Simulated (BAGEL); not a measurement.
**RI-MP2/6-31G(d) (density fitting with qzvpp-jkfit, spherical functions) run of CH2BCl2F (SMILES FB(Cl)CCl)**

What is the energy change on altering one bond length of CH2BCl2F at RI-MP2/6-31G* (density fitting with qzvpp-jkfit, spherical functions)? 

The calculation is run with BAGEL 1.2.2.

### 1 The system as given

The species is CH2BCl2F (7 atoms), meant as a singlet with charge 0. As SMILES, `FB(Cl)CCl`. Geometry: relaxed at PBE0-D4/def2-TZVP. This is one conformer, not always the lowest.

Bond lengths: F1–B2 1.315 Å, B2–Cl3 1.747 Å, B2–C4 1.569 Å, C4–Cl5 1.795 Å, C4–H6 1.089 Å, C4–H7 1.087 Å. Angles: F1–B2–Cl3 118.1°, F1–B2–C4 120.1°, Cl3–B2–C4 121.8°, B2–C4–Cl5 103.6°, B2–C4–H6 113.2°, B2–C4–H7 114.4°, Cl5–C4–H6 107.3°, Cl5–C4–H7 107.4°, H6–C4–H7 110.3°.

### 2 A single-point energy at RI-MP2/6-31G(d) (density fitting with qzvpp-jkfit, spherical functions)

The input, input.json:

```json
{ "bagel": [

{
  "title": "molecule",
  "basis": "6-31gs.json",
  "df_basis": "qzvpp-jkfit",
  "angstrom": "true",
  "geometry": [
    { "atom": "F", "xyz": [       1.449400,      -0.768200,       1.018700 ] },
    { "atom": "B", "xyz": [       0.354900,      -0.746900,       0.290100 ] },
    { "atom": "Cl", "xyz": [      -0.248500,      -2.263700,      -0.333500 ] },
    { "atom": "C", "xyz": [      -0.356700,       0.616100,      -0.021200 ] },
    { "atom": "Cl", "xyz": [       0.484700,       1.203800,      -1.493400 ] },
    { "atom": "H", "xyz": [      -0.209600,       1.364300,       0.756900 ] },
    { "atom": "H", "xyz": [      -1.413000,       0.526600,      -0.263300 ] }
  ]
},

{ "title": "hf" },

{ "title": "mp2", "ncore": 13 }

]}
```

The basis set 6-31G* is read from a file made from the Basis Set Exchange's data (not shown).

Launch:

```bash
$ BAGEL_NUM_THREADS=1 BAGEL input.json > input.out
```

The program printed:

```text
* using 1 threads per process

  ===============================================================
  ===============================================================

  *** Geometry ***

  { "atom" : "F", "xyz" : [      2.738969,     -1.451688,      1.925064 ] },
  { "atom" : "B", "xyz" : [      0.670664,     -1.411436,      0.548210 ] },
  { "atom" : "Cl", "xyz" : [     -0.469597,     -4.277773,     -0.630224 ] },
  { "atom" : "C", "xyz" : [     -0.674065,      1.164260,     -0.040062 ] },
  { "atom" : "Cl", "xyz" : [      0.915950,      2.274852,     -2.822117 ] },
  { "atom" : "H", "xyz" : [     -0.396087,      2.578153,      1.430334 ] },
  { "atom" : "H", "xyz" : [     -2.670183,      0.995130,     -0.497565 ] },

  Number of auxiliary basis functions:      519

  Since a DF basis is specified, we compute 2- and 3-index integrals:
    o Being stored without compression. Storage requirement is 0.028 GB

  Number of basis functions:       82
  Number of electrons      :       56

    * METHOD: MOLECULE                             0.30

  *** RHF ***

  === Nuclear Repulsion ===
   251.6994981138

      * DIIS with orbital gradients will be used.

  === RHF iteration (6-31gs.json) ===
      0      -1082.09596851          0.01486730           0.08
      1      -1082.18753799          0.00906148           0.07
      2      -1082.22155537          0.00129902           0.07
      3      -1082.22282653          0.00019454           0.07
      4      -1082.22286700          0.00006169           0.07
      5      -1082.22287110          0.00001727           0.07
      6      -1082.22287148          0.00000530           0.07
      7      -1082.22287152          0.00000170           0.07
      8      -1082.22287152          0.00000059           0.07
      9      -1082.22287152          0.00000025           0.07
     10      -1082.22287152          0.00000007           0.07
     11      -1082.22287152          0.00000003           0.07
     12      -1082.22287152          0.00000001           0.07
     13      -1082.22287152          0.00000000           0.07
    * SCF iteration converged.

    * Permanent dipole moment:
           (    0.581868,    -0.286347,    -0.559723) a.u.

    * METHOD: HF                                   1.15

  *** RHF ***

  === Nuclear Repulsion ===
   251.6994981138

      * DIIS with orbital gradients will be used.

  === RHF iteration (6-31gs.json) ===
      0      -1082.22287152          0.00000000           0.07
    * SCF iteration converged.

    * Permanent dipole moment:
           (    0.581868,    -0.286347,    -0.559723) a.u.

  === DF-MP2 calculation ===

    * freezing 13 orbitals
    * 3-index integral transformation done
    * assembly done

      MP2 correlation energy:   -0.6266892309      0.04

      MP2 total energy:       -1082.8495607553

    * METHOD: MP2                                  0.20

  ===============================================================
```

Wall time 1.8 s (1 thread of INTEL XEON PLATINUM 8581C at 2.10GHz (Emerald Rapids), shared host); peak memory 0.13 GiB.

### 3 The distorted shape

The input, input.json:

```json
{ "bagel": [

{
  "title": "molecule",
  "basis": "6-31gs.json",
  "df_basis": "qzvpp-jkfit",
  "angstrom": true,
  "geometry": [
    { "atom": "F", "xyz": [       1.766298,      -0.741349,       1.091332 ] },
    { "atom": "B", "xyz": [       0.671798,      -0.720049,       0.362732 ] },
    { "atom": "Cl", "xyz": [       0.068398,      -2.236849,      -0.260868 ] },
    { "atom": "C", "xyz": [      -0.039802,       0.642951,       0.051432 ] },
    { "atom": "Cl", "xyz": [       0.801598,       1.230651,      -1.420768 ] },
    { "atom": "H", "xyz": [       0.107298,       1.391151,       0.829532 ] },
    { "atom": "H", "xyz": [      -1.413000,       0.526600,      -0.263300 ] }
  ]
},

{ "title": "hf" },

{ "title": "mp2", "ncore": 13 }

]}
```

The basis set 6-31G* is read from a file made from the Basis Set Exchange's data (not shown).

Launch:

```bash
$ BAGEL_NUM_THREADS=1 BAGEL input.json > input.out
```

The program printed:

```text
* using 1 threads per process

  ===============================================================
  ===============================================================

  *** Geometry ***

  { "atom" : "F", "xyz" : [      3.337819,     -1.400947,      2.062319 ] },
  { "atom" : "B", "xyz" : [      1.269514,     -1.360695,      0.685464 ] },
  { "atom" : "Cl", "xyz" : [      0.129253,     -4.227032,     -0.492969 ] },
  { "atom" : "C", "xyz" : [     -0.075215,      1.215001,      0.097192 ] },
  { "atom" : "Cl", "xyz" : [      1.514801,      2.325593,     -2.684862 ] },
  { "atom" : "H", "xyz" : [      0.202764,      2.628894,      1.567588 ] },
  { "atom" : "H", "xyz" : [     -2.670183,      0.995130,     -0.497565 ] },

  Number of auxiliary basis functions:      519

  Since a DF basis is specified, we compute 2- and 3-index integrals:
    o Being stored without compression. Storage requirement is 0.028 GB

  Number of basis functions:       82
  Number of electrons      :       56

    * METHOD: MOLECULE                             0.29

  *** RHF ***

  === Nuclear Repulsion ===
   250.3030408105

      * DIIS with orbital gradients will be used.

  === RHF iteration (6-31gs.json) ===
      0      -1082.04732384          0.01492195           0.08
      1      -1082.14137479          0.00920459           0.07
      2      -1082.17685654          0.00135703           0.07
      3      -1082.17835202          0.00022955           0.09
      4      -1082.17840874          0.00007330           0.09
      5      -1082.17841556          0.00002394           0.07
      6      -1082.17841625          0.00000770           0.07
      7      -1082.17841634          0.00000237           0.07
      8      -1082.17841634          0.00000075           0.07
      9      -1082.17841635          0.00000031           0.07
     10      -1082.17841635          0.00000011           0.07
     11      -1082.17841635          0.00000005           0.07
     12      -1082.17841635          0.00000002           0.07
     13      -1082.17841635          0.00000001           0.07
    * SCF iteration converged.

    * Permanent dipole moment:
           (    0.503817,    -0.304572,    -0.538081) a.u.

    * METHOD: HF                                   1.21

  *** RHF ***

  === Nuclear Repulsion ===
   250.3030408105

      * DIIS with orbital gradients will be used.

  === RHF iteration (6-31gs.json) ===
      0      -1082.17841635          0.00000000           0.07
    * SCF iteration converged.

    * Permanent dipole moment:
           (    0.503817,    -0.304572,    -0.538082) a.u.

  === DF-MP2 calculation ===

    * freezing 13 orbitals
    * 3-index integral transformation done
    * assembly done

      MP2 correlation energy:   -0.6323327762      0.04

      MP2 total energy:       -1082.8107491218

    * METHOD: MP2                                  0.19

  ===============================================================
```

Wall time 1.9 s (1 thread of INTEL XEON PLATINUM 8581C at 2.10GHz (Emerald Rapids), shared host); peak memory 0.13 GiB.

### 4 What came out

Level: RI-MP2/6-31G* (density fitting with qzvpp-jkfit, spherical functions), 13 core orbitals frozen.

| quantity | value |
| --- | --- |
| first shape: total energy | -1082.84956 Eh |
| first shape: correlation energy (13 core orbitals frozen) | -626.7 mEh |
| distorted shape: total energy | -1082.81075 Eh |
| distorted shape: correlation energy (13 core orbitals frozen) | -632.3 mEh |
| energy change with the C4–H7 bond stretched from 1.087 to 1.414 Å | 1.056 eV |

What this shows: With the C4–H7 bond stretched from 1.087 to 1.414 Å the energy rises by 1.06 eV (24 kcal/mol). The first shape isn't relaxed at this level, so the change isn't measured from a minimum.
